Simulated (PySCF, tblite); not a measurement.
# C₄H₅BrF₂Si: geometry, infrared bands and NMR shifts

Wanted: the infrared bands and NMR shifts of C₄H₅BrF₂Si (`F[SiH](F)CC#CCBr`), by calculation.

The runs use tblite 0.8.0 and PySCF 2.14.0, with density-fitted response routines of our own; the level of theory stands in each step. All values are computed, except where a source is named. Atoms count from 0, in the outputs and in this text.

**1. The molecule as given**

13 atoms, charge 0, multiplicity 1; geometry from: force field or distance geometry start.

Bonds of the start (Å): F0–Si1 1.68, Si1–F2 1.68, Si1–C3 1.88, C3–C4 1.47, C4–C5 1.23, C5–C6 1.45, C6–Br7 1.96, Si1–H8 1.48, C3–H9 1.11, C3–H10 1.10, C6–H11 1.12, C6–H12 1.10.

**2. Geometry optimisation with GFN2-xTB**

What the job is given:

```
{"job": {"kind": "relax", "xc": "GFN2-xTB", "basis": "xTB"}, "charge": 0, "multiplicity": 1}
F      2.932800    -1.725800     0.574900
Si     2.219400    -0.205000     0.610900
F      3.339600     1.024900     0.824000
C      1.231300     0.091200    -0.961200
C     -0.188900     0.037300    -0.585700
C     -1.379300     0.007600    -0.297500
C     -2.783400    -0.024500     0.062300
Br    -3.117600     1.391400     1.369000
H      1.252000    -0.185500     1.735600
H      1.494400     1.107100    -1.320800
H      1.398100    -0.687400    -1.720700
H     -2.975300    -1.038300     0.487800
H     -3.427300     0.207500    -0.796400
```

Started as:

```bash
$ OMP_NUM_THREADS=1 python probes_run.py task.json out
```

One launch serves the whole session: the jobs run in the order shown.

What it wrote:

```text
step      E/eV     max force
  0    -719.38964    2.586
  1    -719.44984    6.189
  2    -719.67457    1.084
  3    -719.71758    0.783
  4    -719.76496    0.678
  5    -719.78178    0.591
  6    -719.81293    0.435
  7    -719.82701    0.468
  8    -719.83739    0.218
  9    -719.84033    0.136
 10    -719.84239    0.130
 11    -719.84451    0.135
 12    -719.84649    0.108
 13    -719.84803    0.091
 14    -719.84932    0.117
 15    -719.85070    0.137
 16    -719.85215    0.109
 17    -719.85353    0.108
 18    -719.85488    0.114
 19    -719.85630    0.112
 20    -719.85767    0.105
 21    -719.85878    0.087
 22    -719.85957    0.073
 23    -719.86022    0.087
 24    -719.86086    0.078
 25    -719.86141    0.056
 26    -719.86183    0.064
 27    -719.86221    0.064
 28    -719.86269    0.066
 29    -719.86339    0.091
 30    -719.86421    0.092
 31    -719.86492    0.068
 32    -719.86549    0.077
 33    -719.86614    0.079
 34    -719.86718    0.129
 35    -719.86871    0.160
 36    -719.87012    0.123
 37    -719.87085    0.058
 38    -719.87116    0.048
 39    -719.87140    0.041
 40    -719.87178    0.062
 41    -719.87221    0.060
 42    -719.87253    0.046
 43    -719.87273    0.040
 44    -719.87292    0.031
 45    -719.87313    0.036
 46    -719.87331    0.035
 47    -719.87341    0.026
 48    -719.87348    0.023
 49    -719.87356    0.024
 50    -719.87365    0.032
 51    -719.87375    0.033
 52    -719.87381    0.022
 53    -719.87386    0.022
 54    -719.87394    0.035
 55    -719.87408    0.061
 56    -719.87430    0.075
 57    -719.87451    0.055
 58    -719.87462    0.023
 59    -719.87467    0.024
 60    -719.87473    0.030
 61    -719.87483    0.049
 62    -719.87497    0.051
 63    -719.87511    0.032
 64    -719.87522    0.029
 65    -719.87532    0.033
 66    -719.87543    0.043
 67    -719.87552    0.035
 68    -719.87559    0.018
 69    -719.87563    0.024
 70    -719.87569    0.027
 71    -719.87579    0.039
 72    -719.87600    0.050
 73    -719.87635    0.052
 74    -719.87685    0.058
 75    -719.87756    0.070
 76    -719.87848    0.087
 77    -719.87971    0.125
 78    -719.87451    0.421
 79    -719.88131    0.093
 80    -719.88221    0.079
 81    -719.88251    0.307
 82    -719.88509    0.089
 83    -719.88587    0.052
 84    -719.88568    0.212
 85    -719.88669    0.068
 86    -719.88702    0.072
 87    -719.88748    0.273
 88    -719.88971    0.063
 89    -719.89084    0.078
 90    -719.88791    0.424
 91    -719.89319    0.077
 92    -719.89414    0.068
 93    -719.89224    0.294
 94    -719.89523    0.052
 95    -719.89563    0.050
 96    -719.89601    0.104
 97    -719.89628    0.058
 98    -719.89651    0.030
 99    -719.89684    0.032
100    -719.89703    0.059
101    -719.89717    0.032
102    -719.89739    0.026
103    -719.89761    0.041
104    -719.89772    0.060
105    -719.89785    0.052
106    -719.89793    0.096
107    -719.89804    0.030
108    -719.89808    0.022
109    -719.89812    0.019
110    -719.89817    0.020
111    -719.89825    0.020
112    -719.89833    0.022
113    -719.89839    0.022
114    -719.89842    0.020
115    -719.89845    0.019
116    -719.89848    0.017
117    -719.89853    0.014
118    -719.89855    0.014
119    -719.89858    0.012
120    -719.89860    0.013
121    -719.89863    0.016
122    -719.89867    0.022
123    -719.89870    0.020
124    -719.89871    0.011
125    -719.89872    0.007
```

Relaxation path: (not every step is listed)

| step | energy from step 0 (eV) | largest force (eV/Å) |
| --- | --- | --- |
| 0 | 0.0000 | 2.5861 |
| 1 | -0.0602 | 6.1889 |
| 2 | -0.2849 | 1.0842 |
| 3 | -0.3279 | 0.7833 |
| 4 | -0.3753 | 0.6782 |
| 5 | -0.3921 | 0.5909 |
| 6 | -0.4233 | 0.4345 |
| 7 | -0.4374 | 0.4676 |
| 8 | -0.4478 | 0.2177 |
| 19 | -0.4667 | 0.1115 |
| 30 | -0.4746 | 0.0916 |
| 41 | -0.4826 | 0.0604 |
| 52 | -0.4842 | 0.0222 |
| 63 | -0.4855 | 0.0320 |
| 74 | -0.4872 | 0.0582 |
| 85 | -0.4971 | 0.0682 |
| 96 | -0.5064 | 0.1041 |
| 107 | -0.5084 | 0.0297 |
| 118 | -0.5089 | 0.0145 |
| 120 | -0.5090 | 0.0128 |
| 121 | -0.5090 | 0.0157 |
| 122 | -0.5090 | 0.0216 |
| 123 | -0.5091 | 0.0196 |
| 124 | -0.5091 | 0.0108 |
| 125 | -0.5091 | 0.0073 |

Close pairs (by a distance rule), those that changed most:

```csv
bond,before (Å),after (Å),change (Å)
F0–Si1,1.680,1.598,-0.082
Si1–F2,1.677,1.600,-0.077
Si1–H8,1.484,1.439,-0.044
C6–Br7,1.955,1.986,+0.030
C3–C4,1.470,1.443,-0.027
C6–H11,1.116,1.090,-0.026
C4–C5,1.225,1.200,-0.025
Si1–C3,1.880,1.901,+0.020
```

The final coordinates are the input of the step that follows.

**3. Vibrational analysis with GFN2-xTB**

What the job is given:

```
{"job": {"kind": "ir", "xc": "GFN2-xTB", "basis": "xTB"}, "charge": 0, "multiplicity": 1}
F      2.191335    -1.627791     1.071947
Si     2.234327    -0.075527     0.696042
F      3.765000     0.128306     0.276021
C      1.182733     0.214805    -0.860400
C     -0.232255     0.106805    -0.599841
C     -1.410209    -0.008851    -0.402057
C     -2.805763    -0.101503    -0.082414
Br    -3.167903     0.643480     1.722168
H      1.957880     0.700788     1.876296
H      1.388433     1.202456    -1.280766
H      1.456061    -0.525330    -1.619903
H     -3.142680    -1.137679    -0.046060
H     -3.421348     0.480526    -0.768763
```

What it wrote:

```text
mode    cm-1     km/mol
  1      13.9      3.99
  2      26.8      2.44
  3      42.1      0.95
  4     108.4      2.85
  5     169.8      5.24
  6     199.4     20.14
  7     227.1      9.24
  8     254.7     44.33
  9     274.9      7.04
 10     324.2      8.85
 11     392.9      3.70
 12     569.5      4.68
 13     608.9     44.52
 14     637.9    141.82
 15     712.2     66.81
 16     752.4     40.30
 17     813.0     25.76
 18     851.0    287.31
 19     857.1     19.90
 20     881.7    264.03
 21    1095.4      5.83
 22    1121.2      0.22
 23    1178.6     14.40
 24    1202.0     67.30
 25    1255.0     56.51
 26    1399.4      2.64
 27    1412.6      6.81
 28    2395.4     70.35
 29    2468.8    169.43
 30    2935.1     15.93
 31    2963.1     18.19
 32    2974.2      2.57
 33    2978.1      5.26
```

The strongest bands and the atoms that carry them (share of the mass-weighted mode):

| cm⁻¹ | km/mol | atoms |
| --- | --- | --- |
| 638 | 141.8 | H8 84 % |
| 712 | 66.8 | C3 45 %, Si1 20 % |
| 851 | 287.3 | Si1 35 %, F2 28 %, C3 10 % |
| 882 | 264.0 | Si1 46 %, F0 35 %, F2 14 % |
| 1202 | 67.3 | H12 30 %, H11 27 %, C6 14 %, H9 12 % |
| 1255 | 56.5 | C3 35 %, C5 18 %, C4 17 %, C6 13 % |
| 2395 | 70.3 | C4 50 %, C5 49 % |
| 2469 | 169.4 | H8 97 % |

**4. Shielding tensors: PBE0/pcSseg-1**

The job, as its differences from that of step 3:

```diff
@@ -1,2 +1,2 @@
-{"job": {"kind": "ir", "xc": "GFN2-xTB", "basis": "xTB"}, "charge": 0, "multiplicity": 1}
+{"job": {"kind": "nmr", "xc": "PBE0", "basis": "pcSseg-1"}, "charge": 0, "multiplicity": 1}
 F      2.191335    -1.627791     1.071947
```

Level: GIAO PBE0/pcSseg-1 NMR shielding, non-relativistic, gas phase.

What it wrote:

```text
coarse grid: 57424 points
cycle   1  E = -3217.6056549012  dE = -2.994e-01  |g| = 1.017e+00  |ddm| = 4.035e+00
cycle   2  E = -3217.5262649013  dE =  7.939e-02  |g| = 1.147e+00  |ddm| = 1.675e+00
cycle   3  E = -3217.7118483876  dE = -1.856e-01  |g| = 2.072e-01  |ddm| = 1.062e+00
cycle   4  E = -3217.7173137478  dE = -5.465e-03  |g| = 4.264e-02  |ddm| = 1.603e-01
cycle   5  E = -3217.7176064548  dE = -2.927e-04  |g| = 8.702e-03  |ddm| = 5.215e-02
cycle   6  E = -3217.7176262240  dE = -1.977e-05  |g| = 2.759e-03  |ddm| = 1.348e-02
cycle   7  E = -3217.7176273685  dE = -1.145e-06  |g| = 1.828e-03  |ddm| = 3.334e-03
final grid: 119904 points
cycle   8  E = -3217.7176011571  dE =  3.176e-06  |g| = 4.045e-03  |ddm| = 5.400e-03
cycle   9  E = -3217.7175842698  dE =  1.689e-05  |g| = 9.204e-03  |ddm| = 9.620e-03
cycle  10  E = -3217.7176051654  dE = -2.090e-05  |g| = 2.063e-04  |ddm| = 6.712e-03
cycle  11  E = -3217.7176051757  dE = -1.024e-08  |g| = 2.082e-05  |ddm| = 2.159e-04
cycle  12  E = -3217.7176051757  dE = -6.003e-11  |g| = 6.738e-06  |ddm| = 2.213e-05
converged SCF energy = -3217.7176051757

GIAO shielding tensors (ppm)
atom      isotropic    diamagn.    paramagn.     s11        s22        s33       span
  0 F      327.938     469.017    -141.079    256.433    355.503    371.878    115.445
  1 Si     361.766     874.821    -513.056    332.986    351.006    401.305     68.320
  2 F      322.954     465.274    -142.320    250.486    349.404    368.973    118.487
  3 C      177.672     256.966     -79.294    166.018    177.378    189.620     23.601
  4 C       97.276     264.370    -167.094     24.819     25.360    241.648    216.828
  5 C      102.617     264.151    -161.535      4.300     22.097    281.453    277.153
  6 C      154.821     249.717     -94.896    131.791    153.404    179.270     47.479
  7 Br    2081.893    3123.693   -1041.799   1331.789   1856.713   3057.178   1725.389
  8 H       26.657      28.488      -1.831     23.086     24.770     32.115      9.029
  9 H       29.672      29.532       0.139     23.854     29.043     36.118     12.263
 10 H       29.358      29.364      -0.006     24.229     28.243     35.602     11.373
 11 H       27.550      28.675      -1.124     20.619     27.059     34.972     14.353
 12 H       27.566      27.929      -0.363     20.372     27.112     35.215     14.843
```

Wall time 38 s (1 thread of Arm Neoverse V2, shared host); peak memory 0.98 GiB.

Shifts follow as δ = σ(reference) − σ, with reference shieldings (ppm) from runs at the same level and on the same kind of geometry: 1H TMS 31.72, 13C TMS 186.9, 29Si TMS 349.2, 19F CFCl3 170.9, 79Br HBr 2622. The references are single molecules in the gas phase, so shifts against H2O, NH3, PH3, H3PO4 or CFCl3 are not on the usual liquid scales and can be off by tens of ppm. Atoms listed in one row are averaged.

```csv
atoms,environment,σ (ppm),δ (ppm),δ scaled to CDCl3
C4,alkyne carbon,97.3,89.6,85.6
C5,alkyne carbon,102.6,84.3,80.4
C6,propargylic sp3 CH2 bonded to Br,154.8,32.1,14.6
C3,propargylic sp3 CH2 bonded to Si,177.7,9.3,7.1
H8,"hydrogen on a silicon bonded to C, 2 F",26.66,5.06,–
"H11, H12",hydrogen on a propargylic sp3 CH2 bonded to Br,27.56,4.16,4.03
"H9, H10",hydrogen on a propargylic sp3 CH2 bonded to Si,29.51,2.20,2.18
"F0, F2",fluorine bonded to Si,325.4,-154.5,–
Si1,"silicon bonded to C, 2 F, H",361.8,-12.6,–
Br7,bromine bonded to C,2082,540,–
```

The scaled column applies a straight-line fit of computed shieldings to shifts measured in CDCl3, with any fitted terms for Cl, Br or S neighbours, and one for carbons that bear F (root-mean-square error 0.16 ppm for H, 1.9 ppm for C).

The run also stored atomic charges by several schemes (e):

```
 atoms  Mulliken    IAO  Hirshfeld  ESP fit
F0, F2     -0.41  -0.53      -0.20    -0.33
   Si1      1.24   1.50       0.54     0.97
    C3     -0.52  -0.60      -0.14    -0.57
    C4     -0.04  -0.03      -0.04    -0.13
    C5     -0.08  -0.07      -0.07     0.19
    C6     -0.23  -0.29      -0.03    -0.70
   Br7     -0.17  -0.07      -0.06    -0.05
```

Mayer bond orders: F0–Si1 0.96, Si1–F2 0.94, Si1–C3 0.87, C3–C4 1.10, C4–C5 2.51, C5–C6 1.12, C6–Br7 1.04.

**5. What came out**

| quantity | value |
| --- | --- |
| strongest single infrared mode (GFN2-xTB) | 851 cm⁻¹, 287 km/mol |
| zero-point energy (GFN2-xTB) | 48.7 kcal/mol |
| 13C shifts against TMS (PBE0/pcSseg-1) | 89.6, 84.3, 32.1, 9.3 ppm |
| 1H shifts against TMS (PBE0/pcSseg-1, means over atoms taken as alike) | 5.06, 4.16, 2.20 ppm |
| 19F shifts against CFCl3 (PBE0/pcSseg-1, means over atoms taken as alike) | -154.5 ppm |
| 29Si shifts against TMS (PBE0/pcSseg-1) | -12.6 ppm |
| 79Br shifts against HBr (PBE0/pcSseg-1) | 540 ppm |

In words: Relaxing lowered the energy by 0.509 eV in 125 steps; the close pair that moved most is F0–Si1, from 1.680 to 1.598 Å. All 33 modes are real, so the xTB geometry is a minimum. The strongest single mode, at 851 cm⁻¹, is carried by Si1, F2, C3. GFN2-xTB is a fitted tight-binding method: band positions and strengths are rough. Its intensities can rank the bands wrongly. C6 stands next to heavy halogen, whose spin-orbit shielding this run leaves out, so the computed shift lies too far downfield, most of all for carbon beside Br or I. At PBE0/pcSseg-1: The widest tensor belongs to Br7: span 1725 ppm, with a paramagnetic part of -1042 ppm. Spin-orbit coupling is left out, which matters for shieldings and couplings at and beside the heavy atoms.
